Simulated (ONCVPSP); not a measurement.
# An ONCV potential for Ga, from input to tests

Do these settings give a usable potential? It is generated, then checked for transferability, scattering, ghosts and hardness.

Program: ONCVPSP 4.0.1. Reference atom: PBEsol, scalar-relativistic, spherical and spin-unpolarised. All values are calculated.

### Step 1. Settings

Typed settings, in words:

```
element                 : gallium (Ga, Z = 31)
type                    : optimised norm-conserving Vanderbilt (ONCV)
frozen core             : [Ar]
valence charge          : 13
reference configuration : 3d10 4s2 4p1
partial waves           : 4s: rc 2.05 bohr, ncon 4, nbas 8, qcut 3.4 1/bohr, 2 projectors, debl 0.5 Ha; 4p: rc 2.35 bohr, ncon 4, nbas 8, qcut 3 1/bohr, 2 projectors, debl 3.7 Ha; 3d: rc 1.05 bohr, ncon 4, nbas 9, qcut 11.9 1/bohr, 2 projectors, debl 1.4 Ha
local potential         : polynomial inside 0.85 bohr (lpopt 5, dvloc0 1 Ha)
core correction         : Teter function, fcfact 1.5, rcfact 1.4
```

### Step 2. The generation run

Ga.dat reads:

```
# ATOM AND REFERENCE CONFIGURATION
# atsym  z   nc   nv     iexc    psfile
  Ga 31.00    5    3  -116133      upf
#
#   n    l    f
    1    0    2.00
    2    0    2.00
    2    1    6.00
    3    0    2.00
    3    1    6.00
    3    2   10.00
    4    0    2.00
    4    1    1.00
#
# PSEUDOPOTENTIAL AND OPTIMIZATION
# lmax
    2
#
#   l,   rc,      ep,       ncon, nbas, qcut
    0    2.05    0.00    4    8    3.40
    1    2.35    0.00    4    8    3.00
    2    1.05    0.00    4    9   11.90
#
# LOCAL POTENTIAL
# lloc, lpopt,  rc(5),   dvloc0
    4    5    0.85    1.00
#
# VANDERBILT-KLEINMAN-BYLANDER PROJECTORs
# l, nproj, debl
    0    2    0.50
    1    2    3.70
    2    2    1.40
#
# MODEL CORE CHARGE
# icmod, fcfact, rcfact
    3    1.50    1.40
#
# LOG DERIVATIVE ANALYSIS
# epsh1, epsh2, depsh
   -2.00    5.00    0.02
#
# OUTPUT GRID
# rlmax, drl
    6.00    0.01
#
# TEST CONFIGURATIONS
# ncnf
    4
# nvcnf
#   n    l    f
    3
    3    2   10.00
    4    0    2.00
    4    1    0.00
#
    3
    3    2   10.00
    4    0    1.00
    4    1    0.00
#
    3
    3    2   10.00
    4    0    0.00
    4    1    0.00
#
    3
    3    2    9.00
    4    0    2.00
    4    1    1.00
#
```

On the command line:

```console
$ oncvpsp.x < Ga.dat > Ga.out
```

What the program wrote to Ga.out (without the consistency checks and plot data):

```text
ONCVPSP  (Optimized Norm-Conservinng Vanderbilt PSeudopotential)
scalar-relativistic version 4.0.1

#   n    l    f        energy (Ha)
    1    0    2.00    -3.7561965E+02
    2    0    2.00    -4.6348649E+01
    2    1    6.00    -4.0359209E+01
    3    0    2.00    -5.4307204E+00
    3    1    6.00    -3.6264969E+00
    3    2   10.00    -7.0419174E-01
    4    0    2.00    -3.2937413E-01
    4    1    1.00    -9.4479440E-02

Reference configufation results
  iterations    32
  all-electron total energy (Ha)   -1.94245904D+03

Begin loop to  construct optimized pseudo wave functions
and semi-local pseudopoentials for all angular momenta

   Wellstate for l =  0  n =  5
     eigenvalue =   0.1706
     asymptotic potential =   0.6706
     half-point radius =  7.2305

Calculating optimized projector #   1

 for l=   0

    Fraction of norm inside rc  0.429827
    Optimizing pswf for qcut=   3.41 a_B^-1,  ecut=   5.80 Ha
    Residual kinetic energy error=  1.42D-03 Ha

    Energy error per electron        Cutoff
         Ha          eV             Ha
         0.01000     0.27211        3.76
         0.00100     0.02721        6.53
         0.00010     0.00272       35.03
         0.00001     0.00027       42.90

Calculating optimized projector #   2

 for l=   0

    Fraction of norm inside rc  0.122096
    Optimizing pswf for qcut=   3.41 a_B^-1,  ecut=   5.80 Ha
    Residual kinetic energy error=  8.34D-04 Ha

    Energy error per electron        Cutoff
         Ha          eV             Ha
         0.01000     0.27211        3.29
         0.00100     0.02721        5.62
         0.00010     0.00272       12.99
         0.00001     0.00027       39.62

   Wellstate for l =  1  n =  7
     eigenvalue =   3.6055
     asymptotic potential =   4.1055
     half-point radius =  4.2629

Calculating optimized projector #   1

 for l=   1

    Fraction of norm inside rc  0.269302
    Optimizing pswf for qcut=   3.00 a_B^-1,  ecut=   4.51 Ha
    Residual kinetic energy error=  2.78D-04 Ha

    Energy error per electron        Cutoff
         Ha          eV             Ha
         0.01000     0.27211        1.35
         0.00100     0.02721        2.33
         0.00010     0.00272       11.15
         0.00001     0.00027       34.04

Calculating optimized projector #   2

 for l=   1

    Fraction of norm inside rc  0.155929
    Optimizing pswf for qcut=   3.00 a_B^-1,  ecut=   4.51 Ha
    Residual kinetic energy error=  9.38D-02 Ha

    Energy error per electron        Cutoff
         Ha          eV             Ha
         0.01000     0.27211        8.01
         0.00100     0.02721       27.09
         0.00010     0.00272       46.61
         0.00001     0.00027       53.18

   Wellstate for l =  2  n =  4
     eigenvalue =   0.6958
     asymptotic potential =   1.1958
     half-point radius =  3.3654

Calculating optimized projector #   1

 for l=   2

    Fraction of norm inside rc  0.769344
    Optimizing pswf for qcut=  11.91 a_B^-1,  ecut=  70.98 Ha
    Residual kinetic energy error=  1.40D-03 Ha

    Energy error per electron        Cutoff
         Ha          eV             Ha
         0.01000     0.27211       61.71
         0.00100     0.02721       77.33
         0.00010     0.00272      268.03
         0.00001     0.00027      352.06

Calculating optimized projector #   2

 for l=   2

    Fraction of norm inside rc  0.060170
    Optimizing pswf for qcut=  11.91 a_B^-1,  ecut=  70.98 Ha
    Residual kinetic energy error=  3.45D-04 Ha

    Energy error per electron        Cutoff
         Ha          eV             Ha
         0.01000     0.27211       54.18
         0.00100     0.02721       66.17
         0.00010     0.00272       93.09
         0.00001     0.00027      196.53

Construct Vanderbilt / Kleinmman-Bylander projectors

B matrix Hermiticity error, ll=   0
   1   2    1.7631E-05

  Orthonormal projector coefficients  9.8300E+00  1.6657E+00

B matrix Hermiticity error, ll=   1
   1   2    8.0842E-05

  Orthonormal projector coefficients  7.1224E+00  7.8444E-01

B matrix Hermiticity error, ll=   2
   1   2    1.8283E-04

  Orthonormal projector coefficients -1.3515E+01 -5.4278E+00

Model core correction analysis
  based on d2Exc/dn_idn_j

d2excae - all-electron derivatives

   -3.043060D-02   -6.147932D-03   -2.484510D-03
   -6.147153D-03   -3.283828D-02   -2.472083D-02
   -2.484224D-03   -2.471605D-02   -2.958694D-02

d2excps - pseudofunction derivatives with no core correction

   -4.843457D-02   -6.979144D-03   -2.649621D-03
   -6.978336D-03   -3.297319D-02   -2.471203D-02
   -2.649364D-03   -2.470757D-02   -2.952264D-02

rms 2nd derivative error    6.014815E-03

rmatch, rhocmatch    0.5347   50.3779

Teter function model core charge with specified parameters

d2excps - pseudofunction derivatives with core correction

   -4.278984D-02   -6.898472D-03   -2.635862D-03
   -6.897657D-03   -3.297089D-02   -2.471159D-02
   -2.635603D-03   -2.470713D-02   -2.952255D-02

rms 2nd derivative error    4.135823E-03

Pseudoatom total energy  -75.143539

Diagnostic tests using Vanderbilt-Kleinman-Bylander pseudopotentials
  1 or more projectors used as specified by nproj input data

   l    rcore       rmatch      e in        delta e   norm test  slope test

   0   2.0541891   2.1165588  -0.3293741  -0.0000013   1.0000284   1.0000418
   0   2.0541891   2.1165588   0.1706259   0.0000005   1.0000860   1.0000860

   1   2.3571867   2.4287560  -0.0944794   0.0000000   1.0000060   0.9999908
   1   2.3571867   2.4287560   3.6055206   0.0000550   1.0002658   1.0002658

   2   1.0511546   1.0830699  -0.7041917  -0.0000156   1.0001878   1.0002059
   2   1.0511546   1.0830699   0.6958083  -0.0000047   1.0003604   1.0003604

 Testing for bound ghosts
   n   l    E NL Schr. Eq   E Basis Diag.   E Cutoff

       0                       -3.578930     61.84  WARNING - GHOST(-)
   1   0       -0.329375       -0.326596     61.84

   2   1       -0.094479       -0.084392     54.13

   3   2       -0.704207       -0.699787    401.27

 Testing for highly-localized positive-energy ghosts
       l    <radius>/rc     E Basis Diag.   E Cutoff

       1        0.637193        4.016086     54.13  WARNING - GHOST(+)

Test configuration 0

   n   l     f        eae           eps        diff
   1   0  2.0000 -375.61965393
   2   0  2.0000  -46.34864928
   2   1  6.0000  -40.35920948
   3   0  2.0000   -5.43072042
   3   1  6.0000   -3.62649692
   3   2 10.0000   -0.70419174   -0.70420729   -1.56D-05
   4   0  2.0000   -0.32937413   -0.32937542   -1.30D-06
   4   1  1.0000   -0.09447944   -0.09447941    2.92D-08

    Total energies and differences
      AE_ref= -1.94245904D+03  AE_tst= -1.94245904D+03  dif=  0.00D+00
      PS_ref= -7.51435394D+01  PS_tst= -7.51435394D+01  dif= -1.28D-13
      PSP excitation error=  1.28D-13

Test configuration 1

   n   l     f        eae           eps        diff
   1   0  2.0000 -375.92733777
   2   0  2.0000  -46.65355864
   2   1  6.0000  -40.66447422
   3   0  2.0000   -5.73608184
   3   1  6.0000   -3.93199529
   3   2 10.0000   -1.00907077   -1.00798804    1.08D-03
   4   0  2.0000   -0.60131681   -0.60154490   -2.28D-04

    Total energies and differences
      AE_ref= -1.94245904D+03  AE_tst= -1.94225032D+03  dif=  2.09D-01
      PS_ref= -7.51435394D+01  PS_tst= -7.49347206D+01  dif=  2.09D-01
      PSP excitation error= -9.14D-05

Test configuration 2

   n   l     f        eae           eps        diff
   1   0  2.0000 -376.37605627
   2   0  2.0000  -47.09223196
   2   1  6.0000  -41.10399110
   3   0  2.0000   -6.17882276
   3   1  6.0000   -4.37474556
   3   2 10.0000   -1.44746884   -1.44495730    2.51D-03
   4   0  1.0000   -0.95668758   -0.95709061   -4.03D-04

    Total energies and differences
      AE_ref= -1.94245904D+03  AE_tst= -1.94147356D+03  dif=  9.85D-01
      PS_ref= -7.51435394D+01  PS_tst= -7.41575119D+01  dif=  9.86D-01
      PSP excitation error= -5.46D-04

Test configuration 3

psatom: WARNING lschvkbb convergence error n,l,iter=   2   1   4
ea(ii),et,emin,emax -1.028571E-01 -1.131428E-01 -1.131428E-01 -1.131428E-01
run_config: WARNING for fully non-local PS atom, stg. 1
 WARNING no output for configuration 4

Test configuration 4

   n   l     f        eae           eps        diff
   1   0  2.0000 -376.33193440
   2   0  2.0000  -47.09367464
   2   1  6.0000  -41.10126073
   3   0  2.0000   -6.11857165
   3   1  6.0000   -4.30653983
   3   2  9.0000   -1.35728092   -1.36760280   -1.03D-02
   4   0  2.0000   -0.71135253   -0.71034705    1.01D-03
   4   1  1.0000   -0.40894435   -0.40713617    1.81D-03

    Total energies and differences
      AE_ref= -1.94245904D+03  AE_tst= -1.94144070D+03  dif=  1.02D+00
      PS_ref= -7.51435394D+01  PS_tst= -7.41202260D+01  dif=  1.02D+00
      PSP excitation error= -4.97D-03
```

It took 3.1 s on 1 thread, shared host.

All-electron and pseudo partial waves u(r) = r·R(r), from the program's wave files:

| r (bohr) | 4s AE | 4s PS | 4p AE | 4p PS |
| --- | --- | --- | --- | --- |
| 0.118 | 0.1693 | 0.0255 | 0.1234 | 0.0036 |
| 0.235 | 0.0595 | 0.0520 | -0.0014 | 0.0141 |
| 0.353 | -0.2054 | 0.0821 | -0.1496 | 0.0308 |
| 0.470 | -0.3141 | 0.1181 | -0.2077 | 0.0528 |
| 0.588 | -0.2687 | 0.1630 | -0.1871 | 0.0801 |
| 0.705 | -0.1384 | 0.2159 | -0.1214 | 0.1122 |
| 0.822 | 0.0220 | 0.2749 | -0.0361 | 0.1487 |
| 0.940 | 0.1819 | 0.3377 | 0.0543 | 0.1889 |
| 1.058 | 0.3241 | 0.4014 | 0.1409 | 0.2310 |
| 1.175 | 0.4416 | 0.4648 | 0.2191 | 0.2730 |
| 1.292 | 0.5347 | 0.5277 | 0.2882 | 0.3142 |
| 1.410 | 0.6056 | 0.5880 | 0.3483 | 0.3549 |
| 1.528 | 0.6559 | 0.6405 | 0.3993 | 0.3947 |
| 1.645 | 0.6885 | 0.6800 | 0.4414 | 0.4327 |
| 1.763 | 0.7069 | 0.7039 | 0.4762 | 0.4682 |
| 1.880 | 0.7131 | 0.7127 | 0.5039 | 0.4988 |
| 1.998 | 0.7097 | 0.7097 | 0.5256 | 0.5234 |
| 2.115 | 0.6987 | 0.6987 | 0.5417 | 0.5411 |
| 2.232 | 0.6817 | 0.6817 | 0.5530 | 0.5529 |
| 2.350 | 0.6600 | 0.6599 | 0.5601 | 0.5601 |
| 2.468 | 0.6348 | 0.6348 | 0.5636 | 0.5636 |
| 2.585 | 0.6075 | 0.6075 | 0.5638 | 0.5638 |
| 2.702 | 0.5787 | 0.5787 | 0.5613 | 0.5613 |
| 2.820 | 0.5488 | 0.5488 | 0.5564 | 0.5564 |
| 2.938 | 0.5185 | 0.5185 | 0.5495 | 0.5495 |
| 3.055 | 0.4886 | 0.4886 | 0.5409 | 0.5409 |

Densities times 4π (e/bohr³); a dash where the program caps the true core:

| r (bohr) | pseudo valence | true core | model core |
| --- | --- | --- | --- |
| 0.118 | 1.365 | – | 69.84 |
| 0.353 | 37.9 | 96.68 | 36.82 |
| 0.588 | 44.69 | 41.17 | 9.333 |
| 0.822 | 14.88 | 12.4 | 0.8596 |
| 1.058 | 5.117 | 2.951 | 0.005299 |
| 1.292 | 2.264 | 0.6731 | 0.001343 |
| 1.528 | 1.179 | 0.1507 | 1.269e-05 |
| 1.763 | 0.7132 | 0.03433 | 2.321e-05 |
| 1.998 | 0.4636 | 0.00795 | 7.209e-06 |
| 2.232 | 0.3128 | 0.001882 | 1.227e-08 |
| 2.468 | 0.2145 | 0.0004468 | 0 |
| 2.702 | 0.1491 | 0.0001087 | 0 |
| 2.938 | 0.1041 | 2.642e-05 | 0 |

### Step 3. The configuration tests of the same run

1 test gave no usable energy difference (3d10 4s0 4p0).

Excitation and ionisation energies from 3d10 4s2 4p1, with the error of the potential.

| valence configuration | charge | ΔE all-electron (eV) | error AE − PS (meV) |
| --- | --- | --- | --- |
| 3d10 4s2 4p0 | +1 | 5.680 | -2.5 |
| 3d10 4s1 4p0 | +2 | 26.816 | -15 |
| 3d9 4s2 4p1 | +1 | 27.711 | -135 |

### Step 4. Logarithmic derivatives

Taken from the files of the generation run. The phase is arctan(r·R′/R) of the radial function R, unwrapped, with energies in Ha. A pole is an energy at which the radial function vanishes at the test radius. The pseudo phase is shifted by a multiple of π to meet the all-electron one at the reference energy. Levels narrower than the energy grid can be missing from the poles. The last column is the largest difference on the grid between −0.5 and +0.5 Ha.

| channel | radius (bohr) | reference (Ha) | poles AE | poles PS | window around the reference with phases within 0.05 rad (Ha) | largest difference near zero (rad) |
| --- | --- | --- | --- | --- | --- | --- |
| s | 2.08 | -0.33 | 1.10 | 1.10 | below 3.1 | 0.000 |
| p | 2.39 | -0.09 | 1.08 | 1.07, 4.04 | below 2.5 | 0.001 |
| d | 1.06 | -0.70 | 0.70 | 0.70 | the whole range | 0.000 |

Phases (rad) along the scan:

| E (Ha) | p AE | p PS | s AE | s PS |
| --- | --- | --- | --- | --- |
| -1.98 | 1.274 | 1.272 | 1.141 | 1.141 |
| -1.62 | 1.222 | 1.221 | 1.030 | 1.030 |
| -1.26 | 1.139 | 1.137 | 0.815 | 0.815 |
| -0.90 | 0.978 | 0.976 | 0.319 | 0.319 |
| -0.54 | 0.564 | 0.562 | -0.546 | -0.546 |
| -0.18 | -0.472 | -0.472 | -1.091 | -1.091 |
| 0.18 | -1.156 | -1.156 | -1.327 | -1.327 |
| 0.54 | -1.401 | -1.403 | -1.453 | -1.453 |
| 0.90 | -1.525 | -1.528 | -1.535 | -1.535 |
| 1.26 | -1.612 | -1.616 | -1.598 | -1.598 |
| 1.62 | -1.693 | -1.700 | -1.655 | -1.656 |
| 1.98 | -1.798 | -1.810 | -1.716 | -1.717 |
| 2.34 | -1.990 | -2.017 | -1.791 | -1.795 |
| 2.70 | -2.579 | -2.655 | -1.905 | -1.916 |
| 3.06 | -3.859 | -3.891 | -2.121 | -2.161 |
| 3.42 | -4.327 | -4.329 | -2.667 | -2.834 |
| 3.78 | -4.486 | -4.487 | -3.657 | -3.849 |
| 4.14 | -4.565 | -7.668 | -4.176 | -4.271 |
| 4.50 | -4.615 | -7.743 | -4.380 | -4.440 |
| 4.86 | -4.652 | -7.780 | -4.483 | -4.530 |

### Step 5. Convergence and ghost test

Read off the output, the cutoffs (Ha) at which the residual kinetic energy of the hardest occupied pseudo-wave falls to 1 and 0.1 mHa per electron: 77 Ha and 268 Ha.

The program's own ghost test: GHOST(-) flagged for s at -97.4 eV; GHOST(+) flagged for p at 109.3 eV.

Cutoff (Ha) at which the first wave of each channel reaches a given error (Ha per electron):

| error | s | p | d |
| --- | --- | --- | --- |
| 1.0e-02 | 3.8 | 1.4 | 61.7 |
| 3.2e-03 | 5.0 | 1.8 | 66.5 |
| 1.0e-03 | 6.5 | 2.3 | 77.3 |
| 3.2e-04 | 19.1 | 3.7 | 185.9 |
| 1.0e-04 | 35.0 | 11.1 | 268.0 |
| 3.2e-05 | 39.6 | 29.2 | 290.3 |
| 1.0e-05 | 42.9 | 34.0 | 352.1 |

### Step 6. Summary of results

```
                                                quantity                                        value
  cutoffs for 1 and 0.1 mHa per electron, occupied waves                             77 Ha and 268 Ha
                                            bound ghosts                               s at -97.39 eV
                                          GHOST(+) flags                                  p at 109 eV
                            largest test error (AE − PS)  -135 meV, for 3d9 4s2 4p1 (1 test unsolved)
largest phase difference near zero energy, channels read                                    0.001 rad
 rms error of d²Exc/dn², without and with the model core                            6.01 and 4.14 mHa
```

**Reading.** It has a bound ghost (s), a state that the atom doesn't have, and that rules the file out. By total energies transferability is poor: the largest error is 135 meV on 27.7 eV, for 3d9 4s2 4p1. Of the tests 1 gave no usable energy difference, which is a warning in itself. By its cutoff, 77 Ha for the looser tolerance, it is very hard. The tighter tolerance needs 268 Ha, and converged work needs a cutoff nearer that. At the looser tolerance the 3d wave is the slowest; 4s needs 7 Ha. Near zero energy the phases of the channels with partial waves agree within 0.001 rad. The program also flags highly localised states, GHOST(+) (p). All of this concerns the isolated atom, not yet a solid.
